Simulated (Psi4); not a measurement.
# SeO2 (selenium dioxide): a chain of runs

Aim: a geometry optimisation (wB97X-D/STO-3G), then the harmonic vibrations, then the energy (MP2/def2-TZVPP) of SeO2 (selenium dioxide). 

Program for the calculation: Psi4 1.11.

## (1) Starting point

SeO2 has 3 atoms, charge 0, and is taken as a singlet. SMILES: `O=[Se]=O`. All atoms were displaced at random from a relaxed shape. The run starts from this shape.

Bond lengths: O1–Se2 1.755 Å, Se2–O3 1.551 Å. Angles: O1–Se2–O3 118.0°.

## (2) A geometry optimisation at wB97X-D/STO-3G (density fitting with def2-universal-jkfit) (run 1)

Contents of run.py:

```python
import psi4

psi4.set_memory('1600 MB')
psi4.set_num_threads(1)
psi4.set_output_file('o2se.out', False)

geom = psi4.geometry("""
0 1
O      0.78632260    -2.61568520     0.18961323
Se    -0.96219563     0.11124818    -0.52469569
O      0.15878613     2.70566262     0.25085358
units bohr
symmetry c1
""")

psi4.set_options({
    'basis': 'STO-3G',
    'reference': 'rks',
    'geom_maxiter': 60,
    'df_basis_scf': 'def2-universal-jkfit',
})

E = psi4.optimize("wb97x-d")
print(f'wb97x-d energy: {E:.10f} Eh')
print(geom.to_string(dtype='xyz', units='Angstrom'))
```

On the command line:

```sh
python run.py
```

o2se.out:

```text
[...]
  Running in c1 symmetry.
[...]
  Nuclear repulsion =  186.750970324527884
[...]
  Multiplicity = 1
[...]
  Nalpha       = 25
  Nbeta        = 25
[...]
    Number of basis functions: 28
[...]
   @DF-RKS iter   1: -2523.03203243120015   -2.08851e+00   1.11501e-02 DIIS/ADIIS
[...]
   @DF-RKS iter   7: -2523.10922568731985    1.36424e-12   8.02348e-09 DIIS
[...]
  @DF-RKS Final Energy: -2523.10922568731985
   => Energetics <=
    Nuclear Repulsion Energy =            180.3298554940947724
    One-Electron Energy =               -3886.9343447443488913
    Two-Electron Energy =                1261.4157985183937853
    DFT Exchange-Correlation Energy =     -77.9204223554621223
    Empirical Dispersion Energy =          -0.0001125999974842
    VV10 Nonlocal Energy =                  0.0000000000000000
    Total Energy =                      -2523.1092256873198494
[...]
 Multipole Moments:
 ------------------------------------------------------------------------------------
     Multipole            Electronic (a.u.)      Nuclear  (a.u.)        Total (a.u.)
 ------------------------------------------------------------------------------------
 L = 1.  Multiply by 2.5417464519 to convert [e a0] to [Debye]
 Dipole X            :         -4.0906011            3.4542995           -0.6363016
 Dipole Y            :         -0.3250708            0.2745160           -0.0505548
 Dipole Z            :         -0.0000000           -0.0000000           -0.0000000
 Magnitude           :                                                    0.6383067
[...]
  -Total Gradient:
     Atom            X                  Y                   Z
    ------   -----------------  -----------------  -----------------
       1       -0.000495810189    -0.000062552785    -0.000000000000
       2       -0.000400936065     0.000129988820    -0.000000000000
       3       -0.000618815766    -0.000190880905    -0.000000000000
[...]
    Final optimized geometry and variables:
    Molecular point group: c1
    Full point group: Cs
    Geometry (in Bohr), charge = 0, multiplicity = 1:
    O            1.646156076572    -2.407641579290    -0.000000000000
    SE          -0.578516106915    -0.045975144202     0.000000000000
    O            1.244324814983     2.637350439969    -0.000000000000
[...]
```

On the terminal:

```text
Optimizer: Optimization complete!
wb97x-d energy: -2523.1092256873 Eh
3
0 1 O2Se
O                     0.871108280928    -1.274069055222     0.000000000000
Se                   -0.306137539785    -0.024328998569     0.000000000000
O                     0.658468334760     1.395625749382     0.000000000000
```

Run time: 7.5 s. Hardware: 1 thread of Intel Xeon 6975P-C (Granite Rapids), shared host; peak memory 0.29 GiB.

Step by step:

| step | energy from the first frame kept (eV) | largest force (eV/Å) |
| --- | --- | --- |
| 0 | 0.0000 | 9.7974 |
| 1 | -0.8273 | 1.7770 |
| 2 | -0.8710 | 0.4649 |
| 3 | -0.8733 | 0.1280 |
| 4 | -0.8736 | 0.0548 |
| 5 | -0.8737 | 0.0333 |

After the run. Bond lengths: O1–Se2 1.717 Å, Se2–O3 1.717 Å. Angles: O1–Se2–O3 102.5°.

## (3) The harmonic vibrations at wB97X-D/STO-3G (density fitting with def2-universal-jkfit) (run 2)

Contents of o2se.py:

```python
import psi4

psi4.set_memory(1600000000)
psi4.set_num_threads(1)
psi4.set_output_file('psi4.out', False)

geom = psi4.geometry("""
0 1
O      0.97902553    -2.31029223     0.31265141
Se    -1.06340369     0.04642868    -0.58232477
O      0.47175312     2.72413469     0.41575675
units bohr
""")

psi4.set_options({
    'basis': 'STO-3G',
    't': 298.15,
    'rotational_symmetry_number': 2,
    'df_basis_scf': 'def2-universal-jkfit',
})

e = psi4.frequencies("wb97x-d")
print(f'total energy {e:.8f} hartree = {e * 27.211386:.5f} eV')
for k in ('ZPVE', 'ENTHALPY', 'GIBBS FREE ENERGY'):
    print(f'{k}: {psi4.variable(k):.8f} Eh')
```

On the command line:

```sh
python o2se.py
```

psi4.out:

```text
[...]
  Running in cs symmetry.
[...]
  Nuclear repulsion =  180.329873357263153
[...]
  Multiplicity = 1
[...]
  Nalpha       = 25
  Nbeta        = 25
[...]
    Number of basis functions: 28
[...]
   @DF-RKS iter   1: -2523.06975365351173   -2.37877e+00   1.30905e-02 ADIIS/DIIS
[...]
  Running in c1 symmetry.
[...]
   @DF-RKS iter  10: -2523.10922568098113   -9.09495e-13   3.53136e-09 DIIS
[...]
  @DF-RKS Final Energy: -2523.10922568098113
   => Energetics <=
    Nuclear Repulsion Energy =            180.3298653545561478
    One-Electron Energy =               -3886.9343641959976594
    Two-Electron Energy =                1261.4158081473956372
    DFT Exchange-Correlation Energy =     -77.9204223869518415
    Empirical Dispersion Energy =          -0.0001125999839999
    VV10 Nonlocal Energy =                  0.0000000000000000
    Total Energy =                      -2523.1092256809815808
[...]
 Multipole Moments:
 ------------------------------------------------------------------------------------
     Multipole            Electronic (a.u.)      Nuclear  (a.u.)        Total (a.u.)
 ------------------------------------------------------------------------------------
 L = 1.  Multiply by 2.5417464519 to convert [e a0] to [Debye]
 Dipole X            :         -4.0906004            3.4542989           -0.6363015
 Dipole Y            :         -0.3250706            0.2745156           -0.0505550
 Dipole Z            :         -0.0016150            0.0013638           -0.0002512
 Magnitude           :                                                    0.6383067
[...]
  -Total Gradient:
     Atom            X                  Y                   Z
    ------   -----------------  -----------------  -----------------
       1       -0.000495866845    -0.000062503820    -0.000000201688
       2       -0.000400861586     0.000129954425    -0.000000116837
       3       -0.000618832363    -0.000190895262    -0.000000280607
[...]
  ==> Harmonic Vibrational Analysis <==
[...]
  Freq [cm^-1]                 331.5588            850.0407            876.5281
[...]
  IR activ [km/mol]             8.0334              6.6282              3.8794
[...]
  Total E_0, Enthalpy at 0 [K]                                                        -2523.10453689 [Eh]
[...]
  Total H, Enthalpy at  298.15 [K]                                                    -2523.10025387 [Eh]
[...]
  Total G, Gibbs energy at  298.15 [K]                                                -2523.13043559 [Eh]
[...]
```

On the terminal:

```text
Warning: used thermodynamics relations inappropriate for low-frequency modes: ['331.5588']
total energy -2523.10922565 hartree = -68657.29906 eV
ZPVE: 0.00468876 Eh
ENTHALPY: -2523.10025387 Eh
GIBBS FREE ENERGY: -2523.13043559 Eh
```

Run time: 14 s. Hardware: 1 thread of Intel Xeon 6975P-C (Granite Rapids), shared host; peak memory 0.31 GiB.

## (4) The energy at MP2/def2-TZVPP (density fitting, density fitting for correlation) (run 3)

Contents of job.in:

```
memory 1600 MB

molecule {
  0 1
  O      0.518078    -1.222554     0.165448
  Se    -0.562729     0.024569    -0.308153
  O      0.249641     1.441550     0.220009
  units angstrom
}

set basis def2-TZVPP
set reference rhf
set num_frozen_docc 11

energy_value, wavefunction = energy("mp2", return_wfn=True)
```

On the command line:

```sh
psi4 -i job.in -o job.out -n 1
```

job.out:

```text
[...]
  Running in cs symmetry.
[...]
  Nuclear repulsion =  180.329872934724165
[...]
  Multiplicity = 1
[...]
  Nalpha       = 25
  Nbeta        = 25
[...]
    Number of basis functions: 110
[...]
   @DF-RHF iter   1: -2549.12838571356679   -3.45760e+00   1.91711e-02 DIIS/ADIIS
[...]
   @DF-RHF iter  14: -2549.47996299879878   -1.36424e-12   7.19165e-09 DIIS
[...]
    Orbital Energies [Eh]
    ---------------------
    Doubly Occupied:
       1Ap  -461.027082     2Ap   -60.822963     1App  -54.424806
       3Ap   -54.423208     4Ap   -54.422578     5Ap   -20.613836
       6Ap   -20.613783     7Ap    -9.086257     2App   -6.820974
       8Ap    -6.814872     9Ap    -6.812553    10Ap    -2.810712
       3App   -2.809491     4App   -2.804808    11Ap    -2.802426
      12Ap    -2.799683    13Ap    -1.351651    14Ap    -1.279744
      15Ap    -0.881993    16Ap    -0.608753    17Ap    -0.603669
       5App   -0.562137    18Ap    -0.492946    19Ap    -0.482976
       6App   -0.449103
[...]
  @DF-RHF Final Energy: -2549.47996299879878
   => Energetics <=
    Nuclear Repulsion Energy =            180.3298729347241647
    One-Electron Energy =               -3906.3736682089061105
    Two-Electron Energy =                1176.5638322753827651
    Total Energy =                      -2549.4799629987992375
[...]
 Multipole Moments:
 ------------------------------------------------------------------------------------
     Multipole            Electronic (a.u.)      Nuclear  (a.u.)        Total (a.u.)
 ------------------------------------------------------------------------------------
 L = 1.  Multiply by 2.5417464519 to convert [e a0] to [Debye]
 Dipole X            :         -5.1985293            3.4542989           -1.7442304
 Dipole Y            :         -0.4127849            0.2745156           -0.1382693
 Dipole Z            :          0.0000000            0.0000000            0.0000000
 Magnitude           :                                                    1.7497023
[...]
```

It took 1.6 s on 1 thread of Intel Xeon 6975P-C (Granite Rapids), shared host; peak memory 0.26 GiB.

## (5) Summary of results

```
                                                                        quantity             value
                                  run 1, wB97X-D/STO-3G: total energy at the end    -2523.10923 Eh
                                            run 1, wB97X-D/STO-3G: dipole moment            1.62 D
                                              run 1, wB97X-D/STO-3G: HOMO energy          -5.94 eV
                                              run 1, wB97X-D/STO-3G: LUMO energy           1.31 eV
                                            run 1, wB97X-D/STO-3G: HOMO–LUMO gap           7.26 eV
                                        run 1, wB97X-D/STO-3G: dispersion energy      -0.30 kJ/mol
                               run 2, wB97X-D/STO-3G: lowest harmonic wavenumber          332 cm⁻¹
                              run 2, wB97X-D/STO-3G: highest harmonic wavenumber          877 cm⁻¹
                                        run 2, wB97X-D/STO-3G: zero-point energy       12.3 kJ/mol
run 2, wB97X-D/STO-3G: ideal-gas entropy at 298.15 K (symmetry number 2 as used)  63.5 cal/(mol K)
                                             run 3, MP2/def2-TZVPP: total energy    -2550.28947 Eh
                      run 3, MP2/def2-TZVPP: HOMO energy (Hartree–Fock orbitals)         -12.22 eV
                      run 3, MP2/def2-TZVPP: LUMO energy (Hartree–Fock orbitals)          -1.74 eV
                    run 3, MP2/def2-TZVPP: HOMO–LUMO gap (Hartree–Fock orbitals)          10.48 eV
             run 3, MP2/def2-TZVPP: correlation energy (11 core orbitals frozen)        -809.5 mEh
```

In words: The optimisation (run 1, wB97X-D/STO-3G) took 6 steps and changed the energy by -0.874 eV. All 3 modes (run 2, wB97X-D/STO-3G) are real, so the shape is a minimum at this level.
